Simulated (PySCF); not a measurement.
**C9H18: NMR shifts in solvents**

Aim: compute the NMR shifts of C9H18 (`CCCC1CCCCC1`), and see what a dielectric continuum does where one was used.

Programs: PySCF 2.14.0, with density-fitted response routines of our own. Each step states its level of theory. These are calculated values for one molecule, in the gas phase or a continuum, unless marked as measured. Atoms are numbered from 0 throughout.

### Step 1. The starting structure

27 atoms, charge 0, multiplicity 1; geometry from: GFN2-xTB.

Bonds of the start (Å): C0–C1 1.52, C1–C2 1.53, C2–C3 1.53, C3–C4 1.53, C4–C5 1.53, C5–C6 1.52, C6–C7 1.52, C7–C8 1.53, C8–C3 1.53, C0–H9 1.09, C0–H10 1.09, C0–H11 1.09, C1–H12 1.09, C1–H13 1.09, C2–H14 1.09, C2–H15 1.09, C3–H16 1.10, C4–H17 1.09, C4–H18 1.09, C5–H19 1.09, C5–H20 1.09, C6–H21 1.09, C6–H22 1.09, C7–H23 1.09, C7–H24 1.09, C8–H25 1.09, C8–H26 1.09.

### Step 2. Geometry optimisation at PBE0-D3(BJ)/def2-SVP

What the job is given:

```
{"job": {"xc": "PBE0", "basis": "def2-SVP", "d3": "d3bj", "grid": 1, "kind": "geom"}, "charge": 0, "multiplicity": 1}
C      3.826691    -0.318525    -0.087169
C      2.375204    -0.627811    -0.435605
C      1.423427     0.398971     0.175419
C     -0.038747     0.225374    -0.249580
C     -0.866054     1.427493     0.213297
C     -2.325385     1.296163    -0.210450
C     -2.929220     0.010965     0.344864
C     -2.116085    -1.193131    -0.117222
C     -0.658049    -1.055541     0.312301
H      4.118425     0.651425    -0.484590
H      4.490247    -1.073002    -0.503661
H      3.963594    -0.299570     0.992053
H      2.129070    -1.627006    -0.072300
H      2.255903    -0.628348    -1.521833
H      1.489405     0.348178     1.265215
H      1.755248     1.396452    -0.126181
H     -0.077904     0.178655    -1.344385
H     -0.444731     2.346442    -0.200799
H     -0.812411     1.498146     1.302361
H     -2.892308     2.159148     0.145867
H     -2.386769     1.282804    -1.301230
H     -2.927660     0.052048     1.436638
H     -3.965636    -0.088654     0.015253
H     -2.538601    -2.110491     0.298694
H     -2.166395    -1.266677    -1.206284
H     -0.603373    -1.030901     1.403435
H     -0.097779    -1.926185    -0.031945
```

Output:

```text
step   0  E = -353.15552519  max force = 0.018356
step   1  E = -353.15830957  max force = 0.002936
step   2  E = -353.15835852  max force = 0.000668
step   3  E = -353.15836216  max force = 0.000144
optimisation converged
```

It took 4.1 min on 1 thread, shared host.

Relaxation path:

| step | energy from step 0 (eV) | largest force component (eV/Å) |
| --- | --- | --- |
| 0 | 0.0000 | 0.9439 |
| 1 | -0.0758 | 0.1510 |
| 2 | -0.0771 | 0.0343 |
| 3 | -0.0772 | 0.0074 |

Close pairs (by a distance rule), those that changed most:

| bond | before (Å) | after (Å) | change (Å) |
| --- | --- | --- | --- |
| C0–H9 | 1.088 | 1.102 | +0.014 |
| C0–H11 | 1.088 | 1.102 | +0.014 |
| C8–H25 | 1.093 | 1.107 | +0.014 |
| C4–H18 | 1.093 | 1.106 | +0.014 |
| C2–H14 | 1.093 | 1.106 | +0.013 |
| C0–H10 | 1.088 | 1.101 | +0.013 |
| C6–H21 | 1.093 | 1.105 | +0.013 |
| C5–H20 | 1.093 | 1.105 | +0.013 |

The end geometry stands in the next job.

| at the end point | value |
| --- | --- |
| point group (found at 0.08 Å tolerance) | C1 |
| rotational constants (GHz, main isotopes) | 3.745, 0.772, 0.678 |
| dipole moment (D) | 0.08 |

### Step 3. Shielding tensors: PBE0/pcSseg-1 in chloroform

What the job is given:

```
{"job": {"kind": "nmr", "xc": "PBE0", "basis": "pcSseg-1", "solvent": "chloroform", "pop": true}, "charge": 0, "multiplicity": 1}
C      3.818424    -0.309551     0.118149
C      2.369658    -0.591328    -0.247575
C      1.400643     0.441965     0.312661
C     -0.056008     0.272240    -0.112728
C     -0.902612     1.468304     0.327111
C     -2.363938     1.333312    -0.085444
C     -2.969700     0.032397     0.429195
C     -2.142546    -1.169514    -0.012390
C     -0.680763    -1.027768     0.399399
H      4.144513     0.670731    -0.265516
H      4.498467    -1.070761    -0.293607
H      3.958537    -0.295213     1.211131
H      2.093834    -1.597598     0.109826
H      2.263909    -0.625029    -1.346693
H      1.454804     0.434948     1.417669
H      1.740128     1.447973     0.006200
H     -0.081536     0.238209    -1.220454
H     -0.472841     2.398414    -0.081184
H     -0.840408     1.558179     1.428047
H     -2.944393     2.198538     0.274106
H     -2.431373     1.352411    -1.188425
H     -3.004826     0.061413     1.533599
H     -4.012998    -0.069880     0.088704
H     -2.565019    -2.100846     0.398764
H     -2.200053    -1.263736    -1.112122
H     -0.608320    -1.039854     1.503545
H     -0.105455    -1.897005     0.043227
```

Level: GIAO PBE0/pcSseg-1 NMR shielding, non-relativistic, IEF-PCM chloroform.

Output:

```text
coarse grid: 20936 points
cycle   1  E = -353.2111971614  dE =  7.633e-01  |g| = 4.805e-01  |ddm| = 4.396e+00
cycle   2  E = -353.1955145018  dE =  1.568e-02  |g| = 5.565e-01  |ddm| = 9.681e-01
cycle   3  E = -353.2777585684  dE = -8.224e-02  |g| = 3.934e-02  |ddm| = 5.306e-01
cycle   4  E = -353.2780101220  dE = -2.516e-04  |g| = 1.933e-02  |ddm| = 5.317e-02
cycle   5  E = -353.2780920369  dE = -8.191e-05  |g| = 5.836e-03  |ddm| = 2.100e-02
cycle   6  E = -353.2781004460  dE = -8.409e-06  |g| = 5.505e-04  |ddm| = 5.251e-03
final grid: 197568 points
cycle   7  E = -353.3355096883  dE = -7.531e-05  |g| = 1.056e-02  |ddm| = 4.240e-02
cycle   8  E = -353.3354984796  dE =  1.121e-05  |g| = 1.255e-02  |ddm| = 2.105e-02
cycle   9  E = -353.3355397138  dE = -4.123e-05  |g| = 5.943e-04  |ddm| = 1.129e-02
cycle  10  E = -353.3355397801  dE = -6.636e-08  |g| = 2.463e-04  |ddm| = 8.028e-04
cycle  11  E = -353.3355397942  dE = -1.412e-08  |g| = 5.820e-05  |ddm| = 2.435e-04
cycle  12  E = -353.3355397951  dE = -8.313e-10  |g| = 9.002e-06  |ddm| = 6.294e-05
converged SCF energy = -353.3355397951

GIAO shielding tensors (ppm)
atom      isotropic    diamagn.    paramagn.     s11        s22        s33       span
  0 C      168.162     243.000     -74.839    156.423    161.104    186.958     30.534
  1 C      161.033     247.382     -86.349    147.436    165.555    170.107     22.671
  2 C      141.646     249.531    -107.885    119.580    135.145    170.212     50.632
  3 C      144.456     248.530    -104.074    131.478    145.168    156.722     25.244
  4 C      147.421     247.382     -99.961    140.167    141.159    160.938     20.771
  5 C      155.724     246.476     -90.753    152.330    156.045    158.796      6.466
  6 C      155.759     247.012     -91.253    151.869    156.887    158.520      6.651
  7 C      156.021     246.500     -90.479    152.226    156.878    158.959      6.733
  8 C      150.829     248.769     -97.940    136.865    156.596    159.026     22.161
  9 H       30.383      27.465       2.919     26.085     28.594     36.471     10.386
 10 H       30.058      25.583       4.475     25.294     27.233     37.646     12.352
 11 H       30.429      27.528       2.901     26.071     28.736     36.480     10.409
 12 H       29.798      32.470      -2.672     23.533     31.999     33.860     10.327
 13 H       30.313      32.212      -1.899     24.834     30.991     35.114     10.280
 14 H       30.468      34.126      -3.658     26.377     31.452     33.575      7.198
 15 H       30.226      34.120      -3.895     25.051     31.402     34.223      9.172
 16 H       30.420      35.221      -4.801     26.698     30.679     33.885      7.187
 17 H       29.817      32.105      -2.289     24.680     29.453     35.317     10.637
 18 H       30.441      32.483      -2.043     26.378     30.194     34.750      8.372
 19 H       29.661      28.418       1.243     24.536     27.516     36.930     12.395
 20 H       30.041      30.386      -0.344     26.230     28.116     35.777      9.547
 21 H       30.182      29.581       0.600     26.736     27.788     36.022      9.286
 22 H       29.723      27.576       2.147     24.856     27.317     36.996     12.140
 23 H       29.641      29.251       0.390     24.429     27.707     36.787     12.358
 24 H       30.137      30.899      -0.763     26.111     28.402     35.897      9.786
 25 H       30.725      33.297      -2.572     26.615     30.422     35.138      8.523
 26 H       29.495      33.475      -3.980     23.237     30.579     34.669     11.432
```

Run time: 2.4 min. Hardware: 1 thread, shared host.

Shifts follow as δ = σ(reference) − σ, with reference shieldings (ppm) from runs at the same level and on the same kind of geometry: ¹H TMS 31.25, ¹³C TMS 185.2. The references are single molecules in the same continuum. Atoms listed in one row are averaged.

| atoms | environment | σ (ppm) | δ (ppm) |
| --- | --- | --- | --- |
| C2 | sp3 CH2 | 141.6 | 43.5 |
| C3 | sp3 CH in a ring | 144.5 | 40.7 |
| C4, C8 | sp3 CH2 in a ring | 149.1 | 36.0 |
| C6 | sp3 CH2 in a ring | 155.8 | 29.4 |
| C5, C7 | sp3 CH2 in a ring | 155.9 | 29.3 |
| C1 | sp3 CH2 | 161.0 | 24.1 |
| C0 | methyl carbon | 168.2 | 17.0 |
| H19, H23 | hydrogen on an sp3 CH2 in a ring | 29.65 | 1.60 |
| H17, H26 | hydrogen on an sp3 CH2 in a ring | 29.66 | 1.59 |
| H22 | hydrogen on an sp3 CH2 in a ring | 29.72 | 1.52 |
| H12, H13 | hydrogen on an sp3 CH2 | 30.06 | 1.19 |
| H20, H24 | hydrogen on an sp3 CH2 in a ring | 30.09 | 1.16 |
| H21 | hydrogen on an sp3 CH2 in a ring | 30.18 | 1.07 |
| H9, H10, H11 | hydrogen on a methyl carbon | 30.29 | 0.96 |
| H14, H15 | hydrogen on an sp3 CH2 | 30.35 | 0.90 |
| H16 | hydrogen on an sp3 CH in a ring | 30.42 | 0.83 |
| H18, H25 | hydrogen on an sp3 CH2 in a ring | 30.58 | 0.66 |

The run also stored atomic charges by several schemes (e):

| atoms | Mulliken | IAO | Hirshfeld | ESP fit |
| --- | --- | --- | --- | --- |
| C0 | -0.27 | -0.41 | -0.12 | -0.41 |
| C1 | -0.28 | -0.24 | -0.06 | 0.34 |
| C2 | -0.17 | -0.24 | -0.07 | -0.41 |
| C3 | -0.35 | -0.10 | -0.02 | 0.24 |
| C4, C8 | -0.17 | -0.25 | -0.07 | -0.17 |
| C5, C7 | -0.21 | -0.25 | -0.07 | -0.02 |
| C6 | -0.23 | -0.25 | -0.07 | -0.05 |

Mayer bond orders: C0–C1 1.07, C1–C2 1.03, C2–C3 1.03, C3–C4 1.01, C4–C5 1.05, C5–C6 1.04, C6–C7 1.04, C7–C8 1.05, C8–C3 0.99.

Ring of atoms C3, C4, C5, C6, C7, C8: NICS(0) -2.4, NICS(1) -2.4, NICS(1)zz 2.9 ppm (means of both faces).

### Step 4. Nuclear shieldings: PBE0/pcSseg-1 in tetrahydrofuran

Settings changed since step 3:

```diff
@@ -1,2 +1,2 @@
-{"job": {"kind": "nmr", "xc": "PBE0", "basis": "pcSseg-1", "solvent": "chloroform", "pop": true}, "charge": 0, "multiplicity": 1}
+{"job": {"kind": "nmr", "xc": "PBE0", "basis": "pcSseg-1", "solvent": "tetrahydrofuran", "pop": false}, "charge": 0, "multiplicity": 1}
 C      3.818424    -0.309551     0.118149
```

Method: GIAO PBE0/pcSseg-1 NMR shielding, non-relativistic, IEF-PCM tetrahydrofuran.

Output:

```text
coarse grid: 20936 points
cycle   1  E = -353.2115694648  dE =  7.630e-01  |g| = 4.796e-01  |ddm| = 4.396e+00
cycle   2  E = -353.1965790096  dE =  1.499e-02  |g| = 5.532e-01  |ddm| = 9.620e-01
cycle   3  E = -353.2778874590  dE = -8.131e-02  |g| = 3.861e-02  |ddm| = 5.250e-01
cycle   4  E = -353.2781287345  dE = -2.413e-04  |g| = 1.905e-02  |ddm| = 5.165e-02
cycle   5  E = -353.2782083748  dE = -7.964e-05  |g| = 5.746e-03  |ddm| = 2.059e-02
cycle   6  E = -353.2782165293  dE = -8.155e-06  |g| = 5.336e-04  |ddm| = 5.131e-03
final grid: 197568 points
cycle   7  E = -353.3356245521  dE = -7.538e-05  |g| = 1.055e-02  |ddm| = 4.239e-02
cycle   8  E = -353.3356136546  dE =  1.090e-05  |g| = 1.249e-02  |ddm| = 2.099e-02
cycle   9  E = -353.3356545273  dE = -4.087e-05  |g| = 5.806e-04  |ddm| = 1.119e-02
cycle  10  E = -353.3356545901  dE = -6.282e-08  |g| = 2.445e-04  |ddm| = 7.787e-04
cycle  11  E = -353.3356546041  dE = -1.394e-08  |g| = 5.743e-05  |ddm| = 2.408e-04
cycle  12  E = -353.3356546049  dE = -8.107e-10  |g| = 8.758e-06  |ddm| = 6.183e-05
converged SCF energy = -353.3356546049

GIAO shielding tensors (ppm)
atom      isotropic    diamagn.    paramagn.     s11        s22        s33       span
  0 C      168.245     243.050     -74.804    156.494    161.181    187.061     30.567
  1 C      161.085     247.389     -86.304    147.473    165.605    170.177     22.704
  2 C      141.695     249.560    -107.865    119.591    135.188    170.306     50.715
  3 C      144.488     248.521    -104.033    131.518    145.202    156.744     25.226
  4 C      147.478     247.414     -99.936    140.217    141.191    161.024     20.807
  5 C      155.778     246.497     -90.720    152.382    156.079    158.872      6.490
  6 C      155.814     247.033     -91.219    151.920    156.964    158.557      6.637
  7 C      156.073     246.525     -90.452    152.276    156.908    159.035      6.758
  8 C      150.880     248.793     -97.912    136.913    156.650    159.077     22.164
  9 H       30.382      27.470       2.912     26.081     28.592     36.473     10.392
 10 H       30.057      25.584       4.472     25.289     27.231     37.650     12.360
 11 H       30.428      27.534       2.894     26.068     28.735     36.482     10.415
 12 H       29.793      32.469      -2.675     23.526     31.993     33.861     10.335
 13 H       30.310      32.213      -1.903     24.828     30.988     35.115     10.286
 14 H       30.467      34.130      -3.663     26.375     31.451     33.574      7.199
 15 H       30.223      34.123      -3.899     25.047     31.401     34.222      9.175
 16 H       30.415      35.220      -4.805     26.690     30.672     33.881      7.191
 17 H       29.815      32.108      -2.293     24.677     29.452     35.318     10.641
 18 H       30.438      32.488      -2.049     26.376     30.191     34.748      8.373
 19 H       29.660      28.418       1.242     24.533     27.515     36.933     12.400
 20 H       30.038      30.388      -0.350     26.226     28.112     35.775      9.549
 21 H       30.178      29.584       0.595     26.732     27.783     36.020      9.287
 22 H       29.722      27.576       2.147     24.853     27.316     36.998     12.145
 23 H       29.641      29.253       0.388     24.427     27.706     36.789     12.363
 24 H       30.133      30.902      -0.769     26.107     28.397     35.895      9.788
 25 H       30.721      33.299      -2.578     26.610     30.418     35.136      8.526
 26 H       29.492      33.476      -3.984     23.231     30.575     34.670     11.439
```

It took 2.2 min on 1 thread, shared host.

This run: δ C2 43.6, C3 40.8, C4 36.1, C6 29.5, H19 1.59, H17 1.59 ppm (means over like atoms).

(Continued in part 2 of 2.)
